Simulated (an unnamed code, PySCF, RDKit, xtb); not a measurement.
# BeGaH3SO: from the formula to a structure, part 2 of 2

Task: start from the formula BeGaH3SO, draw up candidate structures, narrow them down in stages, and characterise the one that lies lowest at 298.15 K.

xtb, the unnamed code and PySCF; isolated molecules. Earlier steps stand in the parts before.

### 12 Free energies and the winner

Energies in kcal/mol from c543a; G adds the thermal terms to the CCSD(T)/def2-TZVP energy.

```csv
label,SMILES,spin,BLYP-D3(BJ)/def2-SVP,HF/def2-TZVP,MP2/def2-TZVP,CCSD(T)/def2-TZVP,G,share at equilibrium,T1
c543a,[BeH]1[OH][GaH][S]1 ‡,singlet,0.0,0.0,0.0,0.0,0.0,100.0 %,0.014
c171a,[SH][BeH]1[OH][Ga]1 ‡,singlet,-5.8,3.4,8.5,5.2,4.9,< 0.1 %,0.013
c354,[BeH]1[OH][Ga][SH]1 ‡,singlet,-6.6,4.8,8.2,5.5,5.1,< 0.1 %,0.013
```

‡ marks the bonded skeleton alone, with all bonds drawn single: no Lewis structure was assigned that passes a check against the bond lengths.

Lowest found: c543a, `[BeH]1[OH][GaH][S]1` ‡, a singlet of point group Cs. Bond lengths: Be1–O3 1.634 Å, Ga2–O3 1.955 Å, Be1–S4 2.120 Å, Ga2–S4 2.157 Å, Be1–H5 1.347 Å, O3–H6 0.974 Å, Ga2–H7 1.561 Å. Angles: Be1–O3–Ga2 95.4°, O3–Be1–S4 99.0°, O3–Ga2–S4 88.5°, Be1–S4–Ga2 77.0°, Be1–O3–H6 128.1°, Ga2–O3–H6 136.5°, O3–Be1–H5 127.1°, S4–Be1–H5 133.9°, O3–Ga2–H7 116.3°, S4–Ga2–H7 155.2°.

```xyz
7

Be   -0.2038    2.0551   -0.2622
Ga   -0.5874    2.1637    2.3719
O    -0.5206    0.9175    0.8667
S    -0.1715    3.7660    0.9888
H    -0.0298    1.8614   -1.5841
H    -0.6258   -0.0428    0.7393
H    -0.8797    1.5408    3.7726
```

‡ marks the bonded skeleton alone, with all bonds drawn single: no Lewis structure was assigned that passes a check against the bond lengths.

### 13 Density, orbitals and dipole (PBE0/def2-TZVPD)

Input file input.yaml:

```yaml
crystal:
  periodic: [false, false, false]
  atoms:
    - {symbol: Be, position_ang: [-0.203818, 2.055058, -0.262203]}
    - {symbol: Ga, position_ang: [-0.587414, 2.163682, 2.371879]}
    - {symbol: O, position_ang: [-0.520633, 0.917523, 0.866691]}
    - {symbol: S, position_ang: [-0.171534, 3.766038, 0.988800]}
    - {symbol: H, position_ang: [-0.029800, 1.861434, -1.584080]}
    - {symbol: H, position_ang: [-0.625758, -0.042832, 0.739271]}
    - {symbol: H, position_ang: [-0.879696, 1.540807, 3.772648]}
basis:
  gaussian:
    orbitals: def2-TZVPD
hamiltonian:
  xc: pbe0
output:
  forces: true
  orbitals: {seedname: orbitals}
```

The run is started by

```sh
$ dft run input.yaml --threads 2 --pin off --max-ram 4350MiB --events-out events.jsonl --progress --plain --runs-dir runs
```

Standard output (excerpt; [...] marks lines left out):

```text
Warning: RAYON_NUM_THREADS=2 ignored (pool sized by the plan → 2); use --threads N
Functional definition: PBE0
  name "PBE0"
[...]
1233 factors; their error is unknown
[...]
mean field -65701.58495500 eV, -2414.4887129624 hartree, gradient 5.8e-5 eV, S^2 0.000000; 0 other end points of the search recorded, 0 dependent functions left out
[...]
reference -65701.58499883 eV, -2414.4887145731 hartree; 31, 31 occupied and 158, 158 virtual orbitals, 1233 factors
[...]
Atom 2 at    -0.520633     0.917523     0.866691 Å, force    -0.019670    -0.208342    -0.051875 eV/Å
Atom 3 at    -0.171534     3.766038     0.988800 Å, force    -0.135736    -0.774234     0.235580 eV/Å
Atom 4 at    -0.029800     1.861434    -1.584080 Å, force     0.004049    -0.017646    -0.041826 eV/Å
Atom 5 at    -0.625758    -0.042832     0.739271 Å, force     0.092131     0.839220     0.109067 eV/Å
Atom 6 at    -0.879696     1.540807     3.772648 Å, force     0.049642     0.112773    -0.231747 eV/Å
Dipole moment:    -0.211144    -0.702972     0.797324 e Å
```

Wall time 6.9 s (2 threads of Arm Neoverse V1, shared host).

### 14 Frequencies after a tight-binding relaxation (GFN2-xTB)

Input file start.xyz:

```xyz
7
c543a
Be    -0.203818     2.055058    -0.262203
Ga    -0.587414     2.163682     2.371879
O     -0.520633     0.917523     0.866691
S     -0.171534     3.766038     0.988800
H     -0.029800     1.861434    -1.584080
H     -0.625758    -0.042832     0.739271
H     -0.879696     1.540807     3.772648
```

The run is started by

```sh
$ xtb start.xyz --gfn 2 --ohess tight
```

Standard output (excerpt; [...] marks lines left out):

```text
[...]
         ::                     SUMMARY                     ::
         :::::::::::::::::::::::::::::::::::::::::::::::::::::
         :: total energy             -10.863066775460 Eh    ::
         :: gradient norm              0.000216169076 Eh/a0 ::
         :: HOMO-LUMO gap              3.011367302796 eV    ::
         ::.................................................::
         :: SCC energy               -10.911083195588 Eh    ::
         :: -> isotropic ES           -0.004590781164 Eh    ::
         :: -> anisotropic ES          0.004063395706 Eh    ::
         :: -> anisotropic XC         -0.014120855768 Eh    ::
         :: -> dispersion             -0.004150726690 Eh    ::
         :: repulsion energy           0.048016420129 Eh    ::
         :: add. restraining           0.000000000000 Eh    ::
         :: total charge              -0.000000000000 e     ::
         :::::::::::::::::::::::::::::::::::::::::::::::::::::
[...]
          | TOTAL ENERGY              -10.863066775389 Eh   |
          | TOTAL ENTHALPY            -10.826851143962 Eh   |
          | TOTAL FREE ENERGY         -10.864260545355 Eh   |
          | GRADIENT NORM               0.000216054725 Eh/α |
[...]
```

### 15 Electronic excitations (TD-B3LYP/def2-SVPD)

An in-house driver calls PySCF's response routines at TD-B3LYP/def2-SVPD; it has no typed input.

Standard output:

```text
coarse grid: 31416 points
cycle   1  E = -2414.4250513805  dE = -1.823e-01  |g| = 9.165e-01  |ddm| = 3.997e+00
cycle   2  E = -2414.0121090022  dE =  4.129e-01  |g| = 1.658e+00  |ddm| = 2.701e+00
cycle   3  E = -2414.5820674388  dE = -5.700e-01  |g| = 1.198e-01  |ddm| = 1.875e+00
cycle   4  E = -2414.5851289907  dE = -3.062e-03  |g| = 6.277e-02  |ddm| = 1.945e-01
cycle   5  E = -2414.5856853066  dE = -5.563e-04  |g| = 1.030e-02  |ddm| = 5.280e-02
cycle   6  E = -2414.5857084628  dE = -2.316e-05  |g| = 5.218e-03  |ddm| = 2.265e-02
cycle   7  E = -2414.5857161619  dE = -7.699e-06  |g| = 9.297e-04  |ddm| = 8.350e-03
final grid: 63392 points
cycle   8  E = -2414.5857222366  dE =  4.326e-07  |g| = 1.452e-03  |ddm| = 4.026e-03
cycle   9  E = -2414.5857207171  dE =  1.520e-06  |g| = 2.587e-03  |ddm| = 6.094e-03
cycle  10  E = -2414.5857229735  dE = -2.256e-06  |g| = 2.587e-04  |ddm| = 3.881e-03
cycle  11  E = -2414.5857229857  dE = -1.227e-08  |g| = 2.851e-05  |ddm| = 2.827e-04
cycle  12  E = -2414.5857229859  dE = -1.955e-10  |g| = 8.433e-06  |ddm| = 4.105e-05
converged SCF energy = -2414.5857229859

Static polarisability (au): isotropic 71.707, principal 54.970 72.229 87.922

Singlet excitations
state   eV       nm        f      main configurations
  1   4.5850    270.4   0.03452   H->L 0.93
  2   4.6556    266.3   0.00067   H-1->L 0.97
  3   4.8266    256.9   0.02304   H->L+1 0.97
  4   5.2710    235.2   0.00007   H->L+2 0.95
  5   5.3857    230.2   0.05107   H-1->L+1 0.93
  6   5.5220    224.5   0.00008   H-2->L 0.95
  7   5.6021    221.3   0.00889   H-1->L+2 0.96
  8   6.0052    206.5   0.00027   H-3->L 0.97

Triplet excitations (Tamm-Dancoff, eV): 3.8425 4.3993 4.5748
```

The roots found:

```csv
excited state,energy (eV),strength
1,4.585,0.0345
2,4.656,0.0007
3,4.827,0.0230
4,5.271,0.0001
5,5.386,0.0511
6,5.522,0.0001
7,5.602,0.0089
8,6.005,0.0003
```

### 16 NMR shieldings (GIAO PBE0/pcSseg-1)

An in-house driver calls PySCF's response routines at GIAO PBE0/pcSseg-1; it has no typed input.

Standard output:

```text
coarse grid: 31416 points
cycle   1  E = -2414.0215586917  dE = -2.183e-01  |g| = 1.212e+00  |ddm| = 2.606e+00
cycle   2  E = -2413.7085399827  dE =  3.130e-01  |g| = 1.759e+00  |ddm| = 1.898e+00
cycle   3  E = -2414.1982698934  dE = -4.897e-01  |g| = 1.665e-01  |ddm| = 1.363e+00
cycle   4  E = -2414.2045016774  dE = -6.232e-03  |g| = 6.784e-02  |ddm| = 1.905e-01
cycle   5  E = -2414.2051644061  dE = -6.627e-04  |g| = 1.144e-02  |ddm| = 4.497e-02
cycle   6  E = -2414.2051830189  dE = -1.861e-05  |g| = 4.822e-03  |ddm| = 1.485e-02
cycle   7  E = -2414.2051889231  dE = -5.904e-06  |g| = 1.182e-03  |ddm| = 6.299e-03
final grid: 63392 points
cycle   8  E = -2414.2052328669  dE =  4.694e-07  |g| = 1.809e-03  |ddm| = 3.303e-03
cycle   9  E = -2414.2052313849  dE =  1.482e-06  |g| = 3.026e-03  |ddm| = 5.049e-03
cycle  10  E = -2414.2052337694  dE = -2.385e-06  |g| = 2.407e-04  |ddm| = 3.030e-03
cycle  11  E = -2414.2052337800  dE = -1.058e-08  |g| = 2.445e-05  |ddm| = 2.079e-04
cycle  12  E = -2414.2052337801  dE = -1.323e-10  |g| = 6.947e-06  |ddm| = 3.153e-05
converged SCF energy = -2414.2052337801

GIAO shielding tensors (ppm)
atom      isotropic    diamagn.    paramagn.     s11        s22        s33       span
  0 Be      92.086     146.234     -54.148     75.855     82.786    117.617     41.762
  1 Ga    1367.576    2639.037   -1271.461    863.823   1175.582   2063.322   1199.499
  2 O      234.432     401.552    -167.120    204.656    248.138    250.503     45.846
  3 S      578.467    1059.384    -480.917    419.298    620.691    695.411    276.114
  4 H       27.247      28.519      -1.272     24.930     25.328     31.481      6.552
  5 H       27.436      33.848      -6.412     20.028     20.477     41.804     21.777
  6 H       24.848      26.283      -1.435     17.992     18.556     37.994     20.003
```

Isotropic shieldings (absolute, not shifts):

```csv
atoms,shielding (ppm)
Be1,92.1
Ga2,1367.6
O3,234.4
S4,578.5
H5,27.25
H6,27.44
H7,24.85
```

### 17 The cation at the same geometry (PBE0/def2-TZVPD)

input.yaml, as its differences from that of step 13:

```diff
@@ -11,8 +11,5 @@
 basis:
-  gaussian:
-    orbitals: def2-TZVPD
-hamiltonian:
-  xc: pbe0
-output:
-  forces: true
-  orbitals: {seedname: orbitals}
+  gaussian: {orbitals: def2-TZVPD}
+magnetization: {spin_polarized: true, initial_magnetization: 1}
+total_charge: 1
+hamiltonian: {xc: pbe0}
```

The run is started by

```sh
$ dft run input.yaml --threads 2 --pin off --max-ram 4350MiB --events-out events.jsonl --progress --plain --runs-dir runs
```

Standard output (excerpt; [...] marks lines left out):

```text
Warning: RAYON_NUM_THREADS=2 ignored (pool sized by the plan → 2); use --threads N
[... 2 set-up lines as earlier in the session ...]
[...]
1233 factors; their error is unknown
[...]
mean field -65692.22824694 eV, -2414.1448602833 hartree, gradient 1.6e-5 eV, S^2 0.757952; 3 other end points of the search recorded, 0 dependent functions left out
reference -65692.22828326 eV, -2414.1448616180 hartree; 31, 30 occupied and 158, 159 virtual orbitals, 1233 factors
Total energy: -65692.22828326 eV, -2414.1448616180 hartree
```

Run time: 31 s. Hardware: 2 threads of Arm Neoverse V1, shared host; peak memory 0.72 GiB.

Difference from the parent: 9.36 eV.

### 18 The anion at the same geometry (PBE0/def2-TZVPD)

input.yaml, as its differences from that of step 17:

```diff
@@ -11,5 +11,11 @@
 basis:
-  gaussian: {orbitals: def2-TZVPD}
-magnetization: {spin_polarized: true, initial_magnetization: 1}
-total_charge: 1
-hamiltonian: {xc: pbe0}
+  gaussian:
+    orbitals: def2-TZVPD
+total_charge: -1
+magnetization:
+  spin_polarized: true
+  initial_magnetization: 1
+hamiltonian:
+  xc: pbe0
+scf:
+  lower_state_search: "off"
```

The run is started by

```sh
$ dft run input.yaml --threads 2 --pin off --max-ram 4350MiB --events-out events.jsonl --progress --plain --runs-dir runs
```

Standard output (excerpt; [...] marks lines left out):

```text
Warning: RAYON_NUM_THREADS=2 ignored (pool sized by the plan → 2); use --threads N
[... 2 set-up lines as earlier in the session ...]
[...]
1233 factors; their error is unknown
[...]
mean field -65701.65084123 eV, -2414.4911342369 hartree, gradient 2.3e-6 eV, S^2 0.754413; 0 other end points of the search recorded, 0 dependent functions left out
reference -65701.65088742 eV, -2414.4911359341 hartree; 32, 31 occupied and 157, 158 virtual orbitals, 1233 factors
Total energy: -65701.65088742 eV, -2414.4911359341 hartree
Checks for a lower state left out: stability, starts, cluster_reference, orbital_swaps, neighbouring_geometries, increment
```

Wall time 12 s (2 threads of Arm Neoverse V1, shared host); peak memory 0.71 GiB.

Parent less the species with the added electron: 0.07 eV.

### 19 The triplet at the same geometry (PBE0/def2-TZVPD)

input.yaml, as its differences from that of step 18:

```diff
@@ -1 +1,3 @@
+basis:
+  gaussian: {orbitals: def2-TZVPD}
 crystal:
@@ -10,12 +12,3 @@
     - {symbol: H, position_ang: [-0.879696, 1.540807, 3.772648]}
-basis:
-  gaussian:
-    orbitals: def2-TZVPD
-total_charge: -1
-magnetization:
-  spin_polarized: true
-  initial_magnetization: 1
-hamiltonian:
-  xc: pbe0
-scf:
-  lower_state_search: "off"
+magnetization: {spin_polarized: true, initial_magnetization: 2}
+hamiltonian: {xc: pbe0}
```

The run is started by

```sh
$ dft run input.yaml --threads 2 --pin off --max-ram 4350MiB --events-out events.jsonl --progress --plain --runs-dir runs
```

Standard output (excerpt; [...] marks lines left out):

```text
Warning: RAYON_NUM_THREADS=2 ignored (pool sized by the plan → 2); use --threads N
[... 2 set-up lines as earlier in the session ...]
[...]
1233 factors; their error is unknown
[...]
mean field -65697.48715643 eV, -2414.3381216428 hartree, gradient 2.5e-5 eV, S^2 2.012213; 6 other end points of the search recorded, 0 dependent functions left out
reference -65697.48720441 eV, -2414.3381234058 hartree; 32, 30 occupied and 157, 159 virtual orbitals, 1233 factors
Total energy: -65697.48720441 eV, -2414.3381234058 hartree
```

Wall time 22 s (2 threads of Arm Neoverse V1, shared host); peak memory 0.73 GiB.

It lies 4.10 eV above the singlet.

### 20 Stability of the closed-shell solution (PBE0/def2-SVP)

Input file mol.xyz:

```xyz
7

Be    -0.203818     2.055058    -0.262203
Ga    -0.587414     2.163682     2.371879
O     -0.520633     0.917523     0.866691
S     -0.171534     3.766038     0.988800
H     -0.029800     1.861434    -1.584080
H     -0.625758    -0.042832     0.739271
H     -0.879696     1.540807     3.772648
```

Input file input.py:

```python
# [BeH-]1[OH+][GaH][S]1
from pyscf import gto, dft

system = gto.M(
    atom='mol.xyz',
    max_memory=3100,
    spin=0,
    basis='def2-svp',
    verbose=3,
)

mf = dft.RKS(system)
mf.xc = 'pbe0'
mf = mf.density_fit(auxbasis='def2-universal-jkfit')
mf.max_cycle = 100
mf.grids.level = 3
mf.kernel()
if not mf.converged:
    mf = mf.newton().run(mf.mo_coeff, mf.mo_occ)

etot = mf.e_tot
print(f'total energy: {etot:.8f} hartree')
mo_i, mo_e, stable_i, stable_e = mf.stability(internal=True, external=True, return_status=True)
print('stable: internal', stable_i, 'external', stable_e)
```

The run is started by

```sh
$ OMP_NUM_THREADS=2 python input.py
```

Standard output:

```text
converged SCF energy = -2413.99433944413
total energy: -2413.99433944 hartree
<class 'pyscf.df.df_jk.DFRKS'> wavefunction is stable in the internal stability analysis
<class 'pyscf.df.df_jk.DFRKS'> wavefunction is stable in the real -> complex stability analysis
<class 'pyscf.df.df_jk.DFRKS'> wavefunction is stable in the RHF/RKS -> UHF/UKS stability analysis
stable: internal True external True
```

### 21 What came out

This closing draws on all 2 parts.

| quantity | value |
| --- | --- |
| lowest structure found | [BeH]1[OH][GaH][S]1 ‡, singlet, Cs |
| next finalist | [SH][BeH]1[OH][Ga]1 ‡, singlet, 4.9 kcal/mol higher in G |
| share at equilibrium, among the finalists | 100.0 % |
| funnel | 74 starts, 33 minima at GFN2-xTB, 8 screening runs, 4 rescued, 5 relaxed, 3 ranked |
| harmonic wavenumbers, lowest and highest (BLYP-D3(BJ)/def2-SVP) | 95 and 3720 cm⁻¹ |
| rotational constants, same geometry | 0.1799, 0.1327, 0.07637 cm⁻¹ |
| dipole moment (PBE0/def2-TZVPD) | 5.21 D |
| HOMO energy (PBE0/def2-TZVPD) | -7.34 eV |
| LUMO energy (PBE0/def2-TZVPD) | -1.58 eV |
| HOMO–LUMO gap (PBE0/def2-TZVPD) | 5.77 eV |
| lowest excitation (TD-B3LYP/def2-SVPD) | 4.58 eV (f = 0.035) |
| strongest of the states computed, same level | 5.39 eV (f = 0.051) |
| lowest triplet excitation, same level, Tamm-Dancoff | 3.84 eV |
| vertical ionisation energy | 9.36 eV |
| vertical electron affinity | 0.07 eV |
| vertical triplet less singlet | +4.10 eV |

What this shows: The search ends on `[BeH]1[OH][GaH][S]1` ‡. The margin of 4.9 kcal/mol over the next finalist is beyond the usual error of the last level; it says nothing of structures that weren't ranked. HF/def2-TZVP and MP2/def2-TZVP already put its bonding pattern lowest among the structures in one piece; BLYP-D3(BJ)/def2-SVP favours the singlet [BeH]1[OH][Ga][SH]1 ‡. The search is not exhaustive (a finite list of starts, one conformer a finalist), so a lower isomer can't be ruled out. Patterns outside the rules of the enumeration were met only by chance.

‡ marks the bonded skeleton alone, with all bonds drawn single: no Lewis structure was assigned that passes a check against the bond lengths.
